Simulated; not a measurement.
# Zr3SiO8: the cell at several levels of theory

Cell and atoms of Zr3SiO8 built on the tetragonal host prototype are relaxed in turn with PBE, r2SCAN and PBEsol. This is a trial cell built on a prototype, not taken from a measured structure, and it needn't be the compound's ground state.

The runs shown are made with an electronic-structure code. PAW datasets, plane waves, zero pressure. Spin-unpolarised throughout. Whether this structure exists isn't addressed.

## (1) Starting point

This is the cell as the run starts from it, not yet at rest; its lengths are not the crystal's.

It is orthorhombic, Pmm2 (No. 25); a = 3.443 Å, b = 6.886 Å, c = 4.997 Å in the conventional setting, 9.87 Å³ an atom. Near Zr stand 4 O at 1.99 Å; near O stand 2 Zr at 1.99 Å.

The structure in full:

Space group Pmm2 (No. 25). a = 3.443 Å, b = 6.886 Å, c = 4.997 Å, α = 90.00°, β = 90.00°, γ = 90.00°
| atom | site | symmetry | x | y | z |
| --- | --- | --- | --- | --- | --- |
| Zr | 1a | mm2 | 0.0000 | 0.0000 | 0.0000 |
| Zr | 2h | m.. | 0.5000 | 0.2500 | 0.5000 |
| O | 1c | mm2 | 0.5000 | 0.0000 | 0.6982 |
| O | 1c | mm2 | 0.5000 | 0.0000 | 0.1982 |
| O | 2g | m.. | 0.0000 | 0.2500 | 0.3018 |
| O | 2g | m.. | 0.0000 | 0.2500 | 0.8018 |
| Si | 1b | mm2 | 0.0000 | 0.5000 | 0.0000 |
| O | 1d | mm2 | 0.5000 | 0.5000 | 0.6982 |
| O | 1d | mm2 | 0.5000 | 0.5000 | 0.1982 |

## (2) Relaxation with PBE

File input.yaml:

```yaml
crystal:
  lattice:
    - [3.4430702, 0.0, 0.0]
    - [0.0, 6.8861404, 0.0]
    - [0.0, 0.0, 4.99714923]
  atoms:
    - { symbol: Zr, position: [0.0, 0.0, 0.0] }
    - { symbol: Zr, position: [0.5, 0.25, 0.5] }
    - { symbol: O, position: [0.5, 0.0, 0.69822509] }
    - { symbol: O, position: [0.5, 0.0, 0.19822509] }
    - { symbol: O, position: [0.0, 0.25, 0.30177491] }
    - { symbol: O, position: [0.0, 0.25, 0.80177491] }
    - { symbol: Si, position: [0.0, 0.5, 0.0] }
    - { symbol: Zr, position: [0.5, 0.75, 0.5] }
    - { symbol: O, position: [0.5, 0.5, 0.69822509] }
    - { symbol: O, position: [0.5, 0.5, 0.19822509] }
    - { symbol: O, position: [0.0, 0.75, 0.30177491] }
    - { symbol: O, position: [0.0, 0.75, 0.80177491] }
kpoints:
  mp_grid: { grid: [6, 4, 6] }
hamiltonian:
  xc: pbe
scf:
  occupations: { method: fermi_dirac, width: 0.02 }
relax:
  f_tol: 0.005
  cell: {}
```

What it wrote:

```text
Engine: dft, x86_64-unknown-linux-gnu
Pseudopotentials: kind: paw
Pseudopotential: Zr, paw, valence charge 12, recommended cutoff 420 eV (normal), Zr.paw
Pseudopotential: O, paw, valence charge 6, recommended cutoff 420 eV (normal), O.paw
Pseudopotential: Si, paw, valence charge 4, recommended cutoff 420 eV (normal), Si.paw
Functional definition: PBE
  parameter kappa = 0.804
  parameter beta = 0.06672455060314922
  exchange = pbe_x(kappa = kappa, mu = beta*pi^2/3)
  correlation = pbe_c(beta = beta)
Crystal: 12 atoms, lattice volume = 118.480 Å³
Basis set: ecut = 420 eV, 2293 PW (Γ), exchange–correlation on 48×96×72 points (8 copies of the dense FFT grid, shifted against one another)
Bands: 56, of which v1, the nominal top of the filled ones, is band 44 counted from 1 (43 counted from 0)
Symmetry: 4 space group operations
Space group: Pmm2 (ITA 25), of the structure as read, at distance tolerance 4.9e-5 Å
k-points: 48 of 144 (time reversal used)
Non-local potential: Zr, projectors of the file, l = 0: 3, l = 1: 2, l = 2: 2, l = 3: 2
Non-local potential: O, projectors of the file, l = 0: 2, l = 1: 2, l = 2: 1
Non-local potential: Si, projectors of the file, l = 0: 2, l = 1: 2, l = 2: 2
PAW form: soft (Blöchl's): semilocal exchange-correlation on the pseudo side does not see the compensation charge
PAW one-centre angular grid: Zr, 590 points (default); XC on 64 Gauss nodes
PAW one-centre angular grid: O, 110 points (default); XC on 64 Gauss nodes
PAW one-centre angular grid: Si, 110 points (default); XC on 64 Gauss nodes
Initial density: superposition of atomic densities (neutral atoms: chi_scale 0, normalization atom), corrected by the library's trained network
Initial wavefunctions: pseudopotential atomic-orbital guess
Functional: x = pbe(κ = 0.804, μ = 0.2195149727645171), c = pbe(β = 0.06672455060314922)
SCF iter   1: F=—  HF=-17740.088057 eV  |F-HF|=—  |Δ(HF+E_count)|=         —  Δρ=5.69e-3  dr2=2.53e-2  ethr=1.77e-3  ⟨swp⟩=6.2  Hψ=10476  notcnv=0  defer=97
preconditioner: auto → Resta (q_TF=auto, 2.596 Å⁻¹)  ε∞=4.4  [insulator: Δε(μ)=2.333 eV  Ē_g=16.773 eV  σ=0.020 eV  W_gap=1.00  n_scr=38 (ndim 8)  ℏωp=30.9 eV  f_vac=0.009  D(μ)=0.00/eV (n_scr^D=0)  ε∞_Penn≈4.4]
SCF iter   2: F=—  HF=-17740.084238 eV  |F-HF|=—  |Δ(HF+E_count)|=   3.82e-3  Δρ=2.96e-3  dr2=3.93e-3  ethr=2.88e-5  ⟨swp⟩=2.0  Hψ=4489  notcnv=0  defer=288
SCF iter   3: F=—  HF=-17740.084578 eV  |F-HF|=—  |Δ(HF+E_count)|=   3.40e-4  Δρ=1.31e-3  dr2=1.22e-3  ethr=4.47e-6  ⟨swp⟩=2.0  Hψ=3780  notcnv=0  defer=288
SCF iter   4: F=—  HF=-17740.084830 eV  |F-HF|=—  |Δ(HF+E_count)|=   2.51e-4  Δρ=2.89e-4  dr2=7.99e-5  ethr=1.39e-6  ⟨swp⟩=2.0  Hψ=3580  notcnv=0  defer=288
SCF iter   5: F=—  HF=-17740.084476 eV  |F-HF|=—  |Δ(HF+E_count)|=   3.54e-4  Δρ=1.29e-4  dr2=1.56e-5  ethr=9.08e-8  ⟨swp⟩=2.0  Hψ=3785  notcnv=0  defer=288
SCF iter   6: F=—  HF=-17740.084480 eV  |F-HF|=—  |Δ(HF+E_count)|=   4.21e-6  Δρ=3.89e-5  dr2=1.96e-6  ethr=1.77e-8  ⟨swp⟩=2.0  Hψ=3593  notcnv=0  defer=288
SCF iter   7: F=—  HF=-17740.084481 eV  |F-HF|=—  |Δ(HF+E_count)|=   8.50e-7  Δρ=1.99e-5  dr2=4.03e-7  ethr=2.22e-9  ⟨swp⟩=2.0  Hψ=3889  notcnv=0  defer=288
SCF iter   8: F=-17740.084481 eV  HF=-17740.084481 eV  |F-HF|=1.78e-8  |Δ(HF+E_count)|=   7.98e-8  Δρ=4.53e-6  dr2=2.39e-8  ethr=1.14e-10  ⟨swp⟩=4.2  Hψ=8633  notcnv=0
SCF 1 converged in 8 iterations: F = -17740.084481 eV  dr2 = 2.39e-8
relax step   1: F+E_penalty+E_count = -17740.08448081 eV  Δ(F+E_penalty+E_count) = +0.000e0 eV  max|allowed force component| = 3.991e0 eV/Å  Δτ_max = 0.0000 Å  P = +26.207 GPa  Ω = 118.480 Å³  (8 SCF iters, dr2 threshold 1.00e-7 eV, accepted)
[... from here on, the SCF cycles and remarks between the steps are left out ...]
relax step   2: F+E_penalty+E_count = -17741.95579214 eV  Δ(F+E_penalty+E_count) = -1.871e0 eV  max|allowed force component| = 1.812e0 eV/Å  Δτ_max = 0.1941 Å  P = -4.013 GPa  Ω = 130.177 Å³  energy of the carried Pulay correction = -6.036e-2 eV  (9 SCF iters, dr2 threshold 1.20e-6 eV, accepted)
relax step   3: F+E_penalty+E_count = -17742.40484974 eV  Δ(F+E_penalty+E_count) = -4.491e-1 eV  max|allowed force component| = 1.852e0 eV/Å  Δτ_max = 0.0943 Å  P = -2.245 GPa  Ω = 129.788 Å³  energy of the carried Pulay correction = -5.844e-2 eV  (7 SCF iters, dr2 threshold 1.20e-6 eV, accepted)
relax step   4: F+E_penalty+E_count = -17742.72673354 eV  Δ(F+E_penalty+E_count) = -3.219e-1 eV  max|allowed force component| = 1.281e0 eV/Å  Δτ_max = 0.1949 Å  P = +1.925 GPa  Ω = 130.775 Å³  energy of the carried Pulay correction = -6.329e-2 eV  (7 SCF iters, dr2 threshold 1.20e-6 eV, accepted)
relax step   5: F+E_penalty+E_count = -17742.75982838 eV  Δ(F+E_penalty+E_count) = -3.309e-2 eV  max|allowed force component| = 1.048e0 eV/Å  Δτ_max = 0.1980 Å  P = +0.153 GPa  Ω = 132.864 Å³  energy of the carried Pulay correction = -7.343e-2 eV  (8 SCF iters, dr2 threshold 1.20e-6 eV, accepted)
relax step   6: F+E_penalty+E_count = -17742.78624061 eV  Δ(F+E_penalty+E_count) = -2.641e-2 eV  max|allowed force component| = 4.565e-1 eV/Å  Δτ_max = 0.1239 Å  P = -0.679 GPa  Ω = 133.852 Å³  energy of the carried Pulay correction = -7.818e-2 eV  (8 SCF iters, dr2 threshold 1.20e-6 eV, accepted)
relax step   7: F+E_penalty+E_count = -17742.84013410 eV  Δ(F+E_penalty+E_count) = -5.389e-2 eV  max|allowed force component| = 1.964e-1 eV/Å  Δτ_max = 0.0615 Å  P = -0.434 GPa  Ω = 133.276 Å³  energy of the carried Pulay correction = -7.541e-2 eV  (7 SCF iters, dr2 threshold 1.20e-6 eV, accepted)
relax step   8: F+E_penalty+E_count = -17742.84869636 eV  Δ(F+E_penalty+E_count) = -8.562e-3 eV  max|allowed force component| = 5.210e-2 eV/Å  Δτ_max = 0.0167 Å  P = +0.100 GPa  Ω = 133.111 Å³  energy of the carried Pulay correction = -7.462e-2 eV  (6 SCF iters, dr2 threshold 1.20e-6 eV, accepted)
relax step   9: F+E_penalty+E_count = -17742.84956055 eV  Δ(F+E_penalty+E_count) = -8.642e-4 eV  max|allowed force component| = 3.472e-2 eV/Å  Δτ_max = 0.0041 Å  P = -0.020 GPa  Ω = 133.093 Å³  energy of the carried Pulay correction = -7.454e-2 eV  (5 SCF iters, dr2 threshold 4.85e-7 eV, accepted)
relax step  10: F+E_penalty+E_count = -17742.85066848 eV  Δ(F+E_penalty+E_count) = -1.108e-3 eV  max|allowed force component| = 3.554e-2 eV/Å  Δτ_max = 0.0164 Å  P = -0.058 GPa  Ω = 133.159 Å³  energy of the carried Pulay correction = -7.486e-2 eV  (7 SCF iters, dr2 threshold 9.68e-8 eV, accepted)
relax step  11: F+E_penalty+E_count = -17742.85119514 eV  Δ(F+E_penalty+E_count) = -5.267e-4 eV  max|allowed force component| = 1.562e-2 eV/Å  Δτ_max = 0.0154 Å  P = +0.022 GPa  Ω = 133.176 Å³  energy of the carried Pulay correction = -7.493e-2 eV  (7 SCF iters, dr2 threshold 7.90e-8 eV, accepted)
relax step  12: F+E_penalty+E_count = -17742.85103578 eV  Δ(F+E_penalty+E_count) = +1.594e-4 eV  max|allowed force component| = 9.054e-3 eV/Å  Δτ_max = 0.0047 Å  P = +0.010 GPa  Ω = 133.224 Å³  energy of the carried Pulay correction = -7.517e-2 eV  (6 SCF iters, dr2 threshold 1.53e-8 eV, accepted)
relax step  13: F+E_penalty+E_count = -17742.85086309 eV  Δ(F+E_penalty+E_count) = +1.727e-4 eV  max|allowed force component| = 1.184e-2 eV/Å  Δτ_max = 0.0022 Å  P = -0.018 GPa  Ω = 133.260 Å³  energy of the carried Pulay correction = -7.534e-2 eV  (6 SCF iters, dr2 threshold 5.12e-9 eV, accepted)
relax step  14: F+E_penalty+E_count = -17742.85096367 eV  Δ(F+E_penalty+E_count) = -1.006e-4 eV  max|allowed force component| = 1.959e-3 eV/Å  Δτ_max = 0.0004 Å  P = +0.007 GPa  Ω = 133.241 Å³  energy of the carried Pulay correction = -7.525e-2 eV  (4 SCF iters, dr2 threshold 8.76e-9 eV, accepted)
relax step  15: F+E_penalty+E_count = -17743.01785015 eV  Δ(F+E_penalty+E_count) = -1.669e-1 eV  max|allowed force component| = 1.696e-2 eV/Å  Δτ_max = 0.0000 Å  P = +1.783 GPa  Ω = 133.241 Å³  stress off target by 2.84e0 GPa  SCF on the basis re-selected at this cell (its energy is not comparable with the rows above)  (9 SCF iters)
relax step  16: F+E_penalty+E_count = -17743.02451281 eV  Δ(F+E_penalty+E_count) = -6.663e-3 eV  max|allowed force component| = 1.640e-1 eV/Å  Δτ_max = 0.0301 Å  P = +0.064 GPa  Ω = 134.969 Å³  energy of the carried Pulay correction = -8.512e-3 eV  (6 SCF iters, dr2 threshold 1.20e-6 eV, accepted)
relax step  17: F+E_penalty+E_count = -17743.02386301 eV  Δ(F+E_penalty+E_count) = +6.498e-4 eV  max|allowed force component| = 8.398e-2 eV/Å  Δτ_max = 0.0144 Å  P = +0.014 GPa  Ω = 135.220 Å³  energy of the carried Pulay correction = -9.833e-3 eV  (6 SCF iters, dr2 threshold 1.20e-6 eV, accepted)
relax step  18: F+E_penalty+E_count = -17743.02393400 eV  Δ(F+E_penalty+E_count) = -7.100e-5 eV  max|allowed force component| = 1.546e-2 eV/Å  Δτ_max = 0.0091 Å  P = -0.152 GPa  Ω = 135.350 Å³  energy of the carried Pulay correction = -1.050e-2 eV  (5 SCF iters, dr2 threshold 4.41e-7 eV, accepted)
relax step  19: F+E_penalty+E_count = -17743.02429611 eV  Δ(F+E_penalty+E_count) = -3.621e-4 eV  max|allowed force component| = 9.573e-3 eV/Å  Δτ_max = 0.0058 Å  P = +0.036 GPa  Ω = 135.295 Å³  energy of the carried Pulay correction = -1.023e-2 eV  (6 SCF iters, dr2 threshold 1.75e-7 eV, accepted)
relax step  20: F+E_penalty+E_count = -17743.02437956 eV  Δ(F+E_penalty+E_count) = -8.345e-5 eV  max|allowed force component| = 3.429e-3 eV/Å  Δτ_max = 0.0022 Å  P = -0.004 GPa  Ω = 135.286 Å³  energy of the carried Pulay correction = -1.018e-2 eV  (6 SCF iters, dr2 threshold 2.23e-8 eV, accepted)
relax step  21: F+E_penalty+E_count = -17743.03581230 eV  Δ(F+E_penalty+E_count) = -1.143e-2 eV  max|allowed force component| = 3.409e-3 eV/Å  Δτ_max = 0.0000 Å  P = +0.030 GPa  Ω = 135.286 Å³  stress off target by 1.15e-1 GPa  SCF on the basis re-selected at this cell (its energy is not comparable with the rows above)  (7 SCF iters)
relax step  22: F+E_penalty+E_count = -17743.03547086 eV  Δ(F+E_penalty+E_count) = +3.414e-4 eV  max|allowed force component| = 2.681e-3 eV/Å  Δτ_max = 0.0017 Å  P = -0.032 GPa  Ω = 135.372 Å³  energy of the carried Pulay correction = -3.932e-4 eV  (6 SCF iters, dr2 threshold 3.30e-8 eV, accepted)
relax step  23: F+E_penalty+E_count = -17743.03551207 eV  Δ(F+E_penalty+E_count) = -4.121e-5 eV  max|allowed force component| = 2.705e-3 eV/Å  Δτ_max = 0.0010 Å  P = -0.029 GPa  Ω = 135.368 Å³  energy of the carried Pulay correction = -3.686e-4 eV  (5 SCF iters, dr2 threshold 1.54e-8 eV, accepted)
relax step  24: F+E_penalty+E_count = -17743.03560969 eV  Δ(F+E_penalty+E_count) = -9.762e-5 eV  max|allowed force component| = 4.716e-3 eV/Å  Δτ_max = 0.0023 Å  P = -0.003 GPa  Ω = 135.354 Å³  energy of the carried Pulay correction = -2.888e-4 eV  (6 SCF iters, dr2 threshold 7.35e-9 eV, accepted)
relax step  25: F+E_penalty+E_count = -17743.03586748 eV  Δ(F+E_penalty+E_count) = -2.578e-4 eV  max|allowed force component| = 4.685e-3 eV/Å  Δτ_max = 0.0000 Å  P = -0.002 GPa  Ω = 135.354 Å³  stress off target by 1.30e-2 GPa  SCF on the basis re-selected at this cell (its energy is not comparable with the rows above)  (5 SCF iters)
basis re-selected at this cell: Δ(F+E_penalty+E_count) = -2.578e-4 eV, ΔP = +0.001 GPa vs the last step (what re-selecting the basis moved, of the pressure what is left beyond the Pulay correction that the steps carried, after the strain that the cell walked since its last selection, with what the two solves' SCF thresholds leave and, on support functions, any second-order correction that the steps lacked; it is no measure of the basis error at this ecutwfc). This SCF's stress stands 1.30e-2 GPa from its target on what of the cell is left free (relax.cell.stress_tol is 5.00e-2 GPa) and its largest allowed force component is 4.69e-3 eV/Å (relax.f_tol is 5.00e-3 eV/Å): within both
SCF converged after 5 iterations
Free energy (F): -17743.035867 eV
Harris-Foulkes:  -17743.035867 eV  (|F-HF|=9.82e-11)
Internal energy: -17743.035867 eV  (E = F + TS)
E sigma→0 (E₀):  -17743.035867 eV
Fermi energy:    11.333016 eV
--- Per-component energies (eV) ---
  E_band       = -288.213768
  E_kinetic    = 2457.847407
  E_local      = -4615.720041  (includes V_loc(G=0)·N_el)
  E_nonlocal   = 632.946452
  E_hartree    = 1572.040228
  E_xc         = -1137.638365
  E_vxc        = -1382.401523  (∫ρ·V_xc dr)
  E_paw        = -10636.321339  (= ΣΔE_a)
  E_vpaw       = -524.986327  (= ΣTr[D̂ρ^β])
  E_aug_tail   = 0.019867  (compensation charges beyond the density's cutoff)
  E_ewald      = -6016.210077
  E_smearing   = -0.000000  (= −TS)
  E_closure    = 0.000000  (closes the sum)
  Σ components = -17743.035867   (vs F -17743.035867, Δ=0.00e0)
--- Forces (eV/Å), atoms counted from 1 ---
  atom   1  Zr     0.00000000    -0.00000000     0.00006309
  atom   2  Zr     0.00000000     0.00357124    -0.00164889
  atom   3  O      0.00000000     0.00000000     0.00215734
  atom   4  O     -0.00000000     0.00000000     0.00077943
  atom   5  O      0.00000000    -0.00021878     0.00190487
  atom   6  O     -0.00000000    -0.00174163     0.00204239
  atom   7  Si     0.00000000    -0.00000000    -0.00468469
  atom   8  Zr     0.00000000    -0.00357124    -0.00164889
  atom   9  O      0.00000000    -0.00000000    -0.00225848
  atom  10  O     -0.00000000     0.00000000    -0.00064624
  atom  11  O      0.00000000     0.00021878     0.00190487
  atom  12  O      0.00000000     0.00174163     0.00204239
  max |Σ_I F_I| component: 7.20e-6 eV/Å
--- Stress (GPa, compression-positive) ---
       -0.005753       0.000000       0.000000
        0.000000       0.011514       0.000000
        0.000000       0.000000      -0.012975
  P = ⅓ Tr σ = -0.0024 GPa (-0.024 kbar)
--- Band table (eV; the first three rows and the last of 48) ---
  k-point 0: bands = ["-38.4231", "-37.5890", "-37.5684", "-16.7118", "-16.4549", "-16.3745", "-16.2948", "-15.8251", "-15.8208", "-15.6696", "-15.6024", "-15.5822", "-8.6306", "-7.5737", "-7.4523", "-6.6787", "-6.5753", "-6.5725", "-6.4780", "-5.7091", "4.0589", "4.4431", "4.7351", "5.0795", "5.1160", "5.1640", "5.7919", "5.9476", "6.1964", "6.6470", "7.0826", "7.1950", "7.4224", "8.0030", "8.0089", "8.0824", "8.1182", "8.1911", "8.5930", "8.6780", "8.7700", "9.3191", "9.6009", "9.9124", "12.7072", "13.8179", "14.0711", "14.4072", "14.6727", "14.7639", "15.4224", "15.4798", "16.2270", "16.5096", "16.9745", "17.2079"]
[... 3 lines left out ...]
--- Relaxed structure (22 steps of the walk, 22 accepted, 3 SCFs on fresh bases) ---
  F+E_penalty+E_count = -17743.03586748 eV   max|allowed force component| = 4.685e-3 eV/Å   (the final SCF, on the basis selected at the relaxed cell)
  cell:  # Å, volume = 135.3539 Å³
    - [3.4679573484555335, 6.202103789483724e-33, 5.787419959215316e-17]
    - [1.2404207578967448e-32, 7.141250415556348, 1.404122544993322e-32]
    - [8.399654817633239e-17, 1.0189466794111574e-32, 5.46541134153047]
  atoms:
    - { symbol: Zr, position: [5.87208402553826e-18, 1.1988933296468823e-19, 0.024294856102258438] }
    - { symbol: Zr, position: [0.5, 0.24287080598028135, 0.5095025061958643] }
    - { symbol: O, position: [0.5, 1.1988933296468823e-19, 0.7298953569843345] }
    - { symbol: O, position: [0.5, 1.198893329646882e-19, 0.2118705975235397] }
    - { symbol: O, position: [5.160417640507828e-18, 0.23476697293001492, 0.32312535448588287] }
    - { symbol: O, position: [9.797483874208005e-18, 0.28435101340084945, 0.8423105119860876] }
    - { symbol: Si, position: [-5.955672285258891e-18, 0.5, -0.024640689835719837] }
    - { symbol: Zr, position: [0.5, 0.7571291940197188, 0.5095025061958643] }
    - { symbol: O, position: [0.5, 0.5, 0.6093835207812367] }
    - { symbol: O, position: [0.5, 0.5, 0.09931961310868138] }
    - { symbol: O, position: [5.16041764050783e-18, 0.7652330270699849, 0.32312535448588287] }
    - { symbol: O, position: [9.797483874208011e-18, 0.7156489865991505, 0.8423105119860876] }
```

Run time: 30 s. Hardware: 1 × NVIDIA H100 80GB HBM3 with 2 threads of AMD EPYC 7R13 (Zen 3), shared host; peak host memory 1.4 GiB.

Step by step:

| step | energy change (meV/atom) | largest force (eV/Å) | pressure (GPa) | volume (Å³/atom) |
| --- | --- | --- | --- | --- |
| 1 | 0.0 | 3.9905 | 26.21 | 9.873 |
| 2 | -155.9 | 1.8118 | -4.01 | 10.848 |
| 3 | -193.4 | 1.8517 | -2.24 | 10.816 |
| 4 | -220.2 | 1.2815 | 1.93 | 10.898 |
| 5 | -222.9 | 1.0482 | 0.15 | 11.072 |
| 6 | -225.1 | 0.4565 | -0.68 | 11.154 |
| 7 | -229.6 | 0.1964 | -0.43 | 11.106 |
| 8 | -230.4 | 0.0521 | 0.10 | 11.093 |
| 9 | -230.4 | 0.0347 | -0.02 | 11.091 |
| 10 | -230.5 | 0.0355 | -0.06 | 11.097 |
| 11 | -230.6 | 0.0156 | 0.02 | 11.098 |
| 12 | -230.5 | 0.0091 | 0.01 | 11.102 |
| 13 | -230.5 | 0.0118 | -0.02 | 11.105 |
| 14 | -230.5 | 0.0020 | 0.01 | 11.103 |
| 15 | -244.4 | 0.0170 | 1.78 | 11.103 |
| 16 | -245.0 | 0.1640 | 0.06 | 11.247 |
| 17 | -244.9 | 0.0840 | 0.01 | 11.268 |
| 18 | -245.0 | 0.0155 | -0.15 | 11.279 |
| 19 | -245.0 | 0.0096 | 0.04 | 11.275 |
| 20 | -245.0 | 0.0034 | 0.00 | 11.274 |
| 21 | -245.9 | 0.0034 | 0.03 | 11.274 |
| 22 | -245.9 | 0.0027 | -0.03 | 11.281 |
| 23 | -245.9 | 0.0027 | -0.03 | 11.281 |
| 24 | -245.9 | 0.0047 | 0.00 | 11.279 |
| 25 | -245.9 | 0.0047 | 0.00 | 11.279 |

Steps 15, 21 solve the same cell on a plane-wave basis chosen anew, so the energy can jump there without a move.

The table lists every geometry solved, with passes on a fresh basis, whose energies don't compare exactly with the rows above.

|  | before | after | change |
| --- | --- | --- | --- |
| a (Å) | 3.443 | 3.468 | +0.72 % |
| b (Å) | 6.886 | 7.141 | +3.70 % |
| c (Å) | 4.997 | 5.465 | +9.37 % |
| volume (Å³/atom) | 9.873 | 11.279 | +14.24 % |
| shortest distance (Å) | 1.986 | 1.703 | -14.25 % |
| space group | Pmm2 | Pmm2 | same |

(Part 1 of 3 ends here.)
